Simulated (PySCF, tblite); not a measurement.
# C8H11BrO: infrared bands and NMR shifts

Aim: predict the infrared bands and NMR shifts of C8H11BrO (`C=C[C@@H]1CC[C@H](C(=O)Br)C1`).

Computed with tblite 0.8.0 and PySCF 2.14.0, with density-fitted response routines of our own, on a single molecule in the gas phase. Atoms count from 0, in the outputs and in this text.

## (1) Starting geometry

21 atoms, charge 0, multiplicity 1; geometry from: GFN2-xTB.

Bonds of the start (Å): C0–C1 1.32, C1–C2 1.50, C2–C3 1.55, C3–C4 1.53, C4–C5 1.53, C5–C6 1.48, C6–O7 1.18, C6–Br8 1.99, C5–C9 1.54, C9–C2 1.54, C0–H10 1.08, C0–H11 1.08, C1–H12 1.08, C2–H13 1.09, C3–H14 1.09, C3–H15 1.09, C4–H16 1.09, C4–H17 1.09, C5–H18 1.09, C9–H19 1.09, C9–H20 1.09.

## (2) Harmonic vibrations with GFN2-xTB

What the job is given:

```
{"job": {"kind": "ir", "xc": "GFN2-xTB", "basis": "xTB"}, "charge": 0, "multiplicity": 1}
C      3.137130     0.288313    -0.691641
C      1.883277    -0.121480    -0.686559
C      0.888839     0.202119     0.385595
C      0.295709    -1.084595     1.004150
C     -1.112858    -1.204984     0.429614
C     -1.566205     0.252018     0.340263
C     -2.709413     0.461273    -0.579805
O     -3.192294    -0.253956    -1.382636
Br    -3.436879     2.301869    -0.401407
C     -0.314304     0.980315    -0.192146
H      3.534449     0.905444     0.097543
H      3.820291     0.027745    -1.481658
H      1.505941    -0.741684    -1.489525
H      1.383403     0.795130     1.158015
H      0.245025    -0.984480     2.088893
H      0.907003    -1.956095     0.774420
H     -1.770168    -1.808616     1.053359
H     -1.089809    -1.641071    -0.569981
H     -1.817053     0.641268     1.330951
H     -0.297572     0.928538    -1.283061
H     -0.303429     2.029873     0.095143
```

Log:

```text
mode    cm-1     km/mol
  1      11.4      0.56
  2      30.7      0.50
  3      62.7      0.04
  4     108.9      0.72
  5     128.3      1.16
  6     244.9      2.59
  7     278.6      2.15
  8     314.6      1.66
  9     322.4      0.69
 10     337.5      2.45
 11     396.9      1.57
 12     509.9      1.90
 13     597.0     12.32
 14     655.0      2.86
 15     670.3     18.52
 16     694.1    133.49
 17     822.3      9.09
 18     863.2      2.34
 19     901.2      7.42
 20     908.5     23.61
 21     947.7      3.24
 22     998.8      7.33
 23    1012.0     11.17
 24    1025.9     16.13
 25    1042.3      5.53
 26    1044.4     65.61
 27    1062.0     12.22
 28    1106.8      2.11
 29    1123.2      7.90
 30    1175.4     16.21
 31    1184.4     15.16
 32    1207.2      1.95
 33    1237.6      8.85
 34    1258.1      1.50
 35    1269.8     13.78
 36    1271.8      0.50
 37    1294.6      2.57
 38    1309.7      2.70
 39    1320.0      1.13
 40    1331.0      8.25
 41    1418.5      0.63
 42    1480.0      0.71
 43    1484.7      3.12
 44    1494.8      1.16
 45    1718.3      9.57
 46    1863.2    457.55
 47    2951.2     17.00
 48    2963.7     11.61
 49    2977.7     15.03
 50    2987.8     11.33
 51    3002.6     51.94
 52    3013.7     21.49
 53    3019.1     23.16
 54    3022.0     41.21
 55    3054.8     34.80
 56    3101.0     22.64
 57    3128.8     45.27
```

The strongest bands and the atoms that carry them (share of the mass-weighted mode):

| cm⁻¹ | km/mol | atoms |
| --- | --- | --- |
| 694 | 133.5 | C6 57 %, C5 15 %, O7 10 % |
| 908 | 23.6 | C4 25 %, C9 20 %, H16 18 % |
| 1044 | 65.6 | C5 19 %, H15 12 % |
| 1863 | 457.6 | C6 60 %, O7 39 % |
| 3003 | 51.9 | H17 63 %, H14 24 % |
| 3022 | 41.2 | H20 84 % |
| 3055 | 34.8 | H12 91 % |
| 3129 | 45.3 | H11 66 %, H10 23 % |

## (3) Shielding tensors: PBE0/pcSseg-1

The job, as its differences from that of step 2:

```diff
@@ -1,2 +1,2 @@
-{"job": {"kind": "ir", "xc": "GFN2-xTB", "basis": "xTB"}, "charge": 0, "multiplicity": 1}
+{"job": {"kind": "nmr", "xc": "PBE0", "basis": "pcSseg-1"}, "charge": 0, "multiplicity": 1}
 C      3.137130     0.288313    -0.691641
```

Method: GIAO PBE0/pcSseg-1 NMR shielding, non-relativistic, gas phase.

Log:

```text
coarse grid: 81144 points
cycle   1  E = -2959.6125708059  dE =  2.647e-01  |g| = 1.067e+00  |ddm| = 4.241e+00
cycle   2  E = -2959.0671601776  dE =  5.454e-01  |g| = 1.925e+00  |ddm| = 1.904e+00
cycle   3  E = -2959.7377438908  dE = -6.706e-01  |g| = 3.830e-01  |ddm| = 1.639e+00
cycle   4  E = -2959.7641730955  dE = -2.643e-02  |g| = 1.197e-01  |ddm| = 4.165e-01
cycle   5  E = -2959.7673351205  dE = -3.162e-03  |g| = 3.751e-02  |ddm| = 1.432e-01
cycle   6  E = -2959.7676214516  dE = -2.863e-04  |g| = 1.059e-02  |ddm| = 4.431e-02
cycle   7  E = -2959.7676488058  dE = -2.735e-05  |g| = 2.427e-03  |ddm| = 1.461e-02
cycle   8  E = -2959.7676501214  dE = -1.316e-06  |g| = 9.037e-04  |ddm| = 3.012e-03
final grid: 173040 points
cycle   9  E = -2959.7677363591  dE =  8.906e-08  |g| = 1.319e-03  |ddm| = 3.777e-03
cycle  10  E = -2959.7677357279  dE =  6.312e-07  |g| = 2.157e-03  |ddm| = 2.926e-03
cycle  11  E = -2959.7677367475  dE = -1.020e-06  |g| = 3.202e-04  |ddm| = 1.876e-03
cycle  12  E = -2959.7677367683  dE = -2.071e-08  |g| = 4.196e-05  |ddm| = 2.669e-04
cycle  13  E = -2959.7677367686  dE = -3.611e-10  |g| = 8.552e-06  |ddm| = 3.935e-05
converged SCF energy = -2959.7677367686

GIAO shielding tensors (ppm)
atom      isotropic    diamagn.    paramagn.     s11        s22        s33       span
  0 C       67.562     252.184    -184.622    -40.345     85.755    157.274    197.619
  1 C       34.336     255.799    -221.463    -90.959     47.856    146.110    237.069
  2 C      141.461     247.070    -105.609    123.745    143.294    157.344     33.598
  3 C      150.321     248.629     -98.308    117.482    159.593    173.889     56.407
  4 C      154.848     248.133     -93.286    129.862    162.106    172.575     42.713
  5 C      121.832     252.944    -131.111     87.822    102.925    174.750     86.928
  6 C       -6.518     247.925    -254.442   -108.282     31.012     57.716    165.998
  7 O     -264.692     395.622    -660.315   -646.311   -354.703    206.937    853.248
  8 Br    1560.963    3122.586   -1561.623    718.240   1144.042   2820.608   2102.368
  9 C      142.885     247.800    -104.915    109.445    146.188    173.023     63.578
 10 H       26.459      30.792      -4.333     22.733     25.410     31.233      8.501
 11 H       26.523      28.278      -1.755     23.521     25.087     30.960      7.439
 12 H       25.728      31.903      -6.175     22.154     24.399     30.630      8.476
 13 H       29.093      33.867      -4.775     26.170     26.685     34.423      8.253
 14 H       29.672      31.540      -1.868     24.974     28.020     36.021     11.047
 15 H       30.102      31.025      -0.922     25.641     28.393     36.272     10.631
 16 H       29.903      30.294      -0.391     25.107     27.833     36.769     11.662
 17 H       29.752      31.642      -1.890     25.405     28.817     35.034      9.628
 18 H       28.413      31.366      -2.953     24.158     27.948     33.133      8.975
 19 H       30.155      31.634      -1.479     25.478     31.566     33.420      7.942
 20 H       28.828      30.950      -2.122     23.353     29.567     33.563     10.210
```

Wall time 69 s (1 thread, shared host).

The references, computed at this level on geometries of the same kind, shield at (ppm): ¹H TMS 31.72, ¹³C TMS 186.9, ¹⁷O H2O 336.1, ⁷⁹Br HBr 2622. Their shielding less the atom's gives the shift. The references are single molecules in the gas phase, so shifts against H2O, NH3 or PH3 are not on the usual liquid scales.

| atoms | environment | σ (ppm) | δ (ppm) | δ scaled to CDCl3 |
| --- | --- | --- | --- | --- |
| C6 | carbonyl carbon | -6.5 | 193.4 | 172.0 |
| C1 | alkene CH | 34.3 | 152.6 | 147.0 |
| C0 | terminal =CH2 carbon | 67.6 | 119.4 | 114.6 |
| C5 | sp3 CH α to a carbonyl | 121.8 | 65.1 | 61.6 |
| C2 | allylic sp3 CH | 141.5 | 45.5 | 42.5 |
| C9 | sp3 CH2 in a ring | 142.9 | 44.0 | 41.1 |
| C3 | sp3 CH2 in a ring | 150.3 | 36.6 | 33.8 |
| C4 | sp3 CH2 in a ring | 154.8 | 32.1 | 29.4 |
| H12 | hydrogen on an alkene CH | 25.73 | 5.99 | 5.75 |
| H10 | hydrogen on a terminal =CH2 carbon | 26.46 | 5.26 | 5.06 |
| H11 | hydrogen on a terminal =CH2 carbon | 26.52 | 5.19 | 5.00 |
| H18 | hydrogen on an sp3 CH α to a carbonyl | 28.41 | 3.30 | 3.22 |
| H20 | hydrogen on an sp3 CH2 in a ring | 28.83 | 2.89 | 2.83 |
| H13 | hydrogen on an allylic sp3 CH | 29.09 | 2.62 | 2.58 |
| H14 | hydrogen on an sp3 CH2 in a ring | 29.67 | 2.05 | 2.03 |
| H17 | hydrogen on an sp3 CH2 in a ring | 29.75 | 1.96 | 1.96 |
| H16 | hydrogen on an sp3 CH2 in a ring | 29.90 | 1.81 | 1.82 |
| H15 | hydrogen on an sp3 CH2 in a ring | 30.10 | 1.61 | 1.63 |
| H19 | hydrogen on an sp3 CH2 in a ring | 30.15 | 1.56 | 1.58 |
| O7 | carbonyl oxygen | -264.7 | 600.8 | – |
| Br8 | bromine bonded to C | 1561 | 1061 | – |

The scaled column applies a straight-line fit of computed shieldings to shifts measured in CDCl3, with any fitted terms for Cl, Br or S neighbours (root-mean-square error 0.16 ppm for H, 1.9 ppm for C).

The run also stored atomic charges by several schemes (e):

| atoms | Mulliken | IAO | Hirshfeld | ESP fit |
| --- | --- | --- | --- | --- |
| C0 | -0.13 | -0.32 | -0.11 | -0.44 |
| C1 | -0.15 | -0.13 | -0.04 | -0.32 |
| C2 | -0.32 | -0.11 | -0.02 | 0.47 |
| C3 | -0.15 | -0.26 | -0.07 | -0.39 |
| C4 | -0.12 | -0.26 | -0.07 | 0.08 |
| C5 | -0.35 | -0.16 | -0.03 | 0.29 |
| C6 | 0.34 | 0.35 | 0.19 | 0.18 |
| O7 | -0.27 | -0.32 | -0.18 | -0.29 |
| Br8 | -0.19 | -0.13 | -0.09 | -0.14 |
| C9 | -0.06 | -0.25 | -0.06 | -0.33 |

Mayer bond orders: C0–C1 1.99, C1–C2 0.97, C2–C3 1.01, C3–C4 1.03, C4–C5 0.97, C5–C6 0.89, C6–O7 2.10, C6–Br8 0.93, C5–C9 0.97, C9–C2 0.99.

Ring of atoms C2, C3, C4, C5, C9: NICS(0) -5.8, NICS(1) -3.7, NICS(1)zz -2.5 ppm.

## (4) What came out

| quantity | value |
| --- | --- |
| strongest single infrared mode (GFN2-xTB) | 1863 cm⁻¹, 458 km/mol |
| zero-point energy (GFN2-xTB) | 106.9 kcal/mol |
| ¹³C shifts against TMS (PBE0/pcSseg-1) | 193.4, 152.6, 119.4, 65.1, 45.5, 44.0, 36.6, 32.1 ppm |
| ¹H shifts against TMS (PBE0/pcSseg-1) | 5.99, 5.26, 5.19, 3.30, 2.89, 2.62, 2.05, 1.96, 1.81, 1.61, 1.56 ppm |
| ¹⁷O shifts against H2O (PBE0/pcSseg-1) | 600.8 ppm |
| ⁷⁹Br shifts against HBr (PBE0/pcSseg-1) | 1061 ppm |

**Reading.** No mode is imaginary among the 57: a minimum at this level. The strongest single mode, at 1863 cm⁻¹, moves mainly C6 and O7. GFN2-xTB is a fitted tight-binding method: band positions and strengths are rough. Its intensities can rank the bands wrongly. C6 stands next to heavy halogen, whose spin-orbit shielding this run leaves out, so the computed shift lies too far downfield, most of all for carbon beside Br or I. The most deshielded hydrogen is H12 (hydrogen on an alkene CH), at 5.99 ppm: a vinylic proton, deshielded by the sp2 carbon and the C=C anisotropy. At PBE0/pcSseg-1: The largest span, 2102 ppm, is at Br8, where the paramagnetic term is -1562 ppm. Spin-orbit coupling is left out, which matters for shieldings and couplings at and beside the heavy atoms.
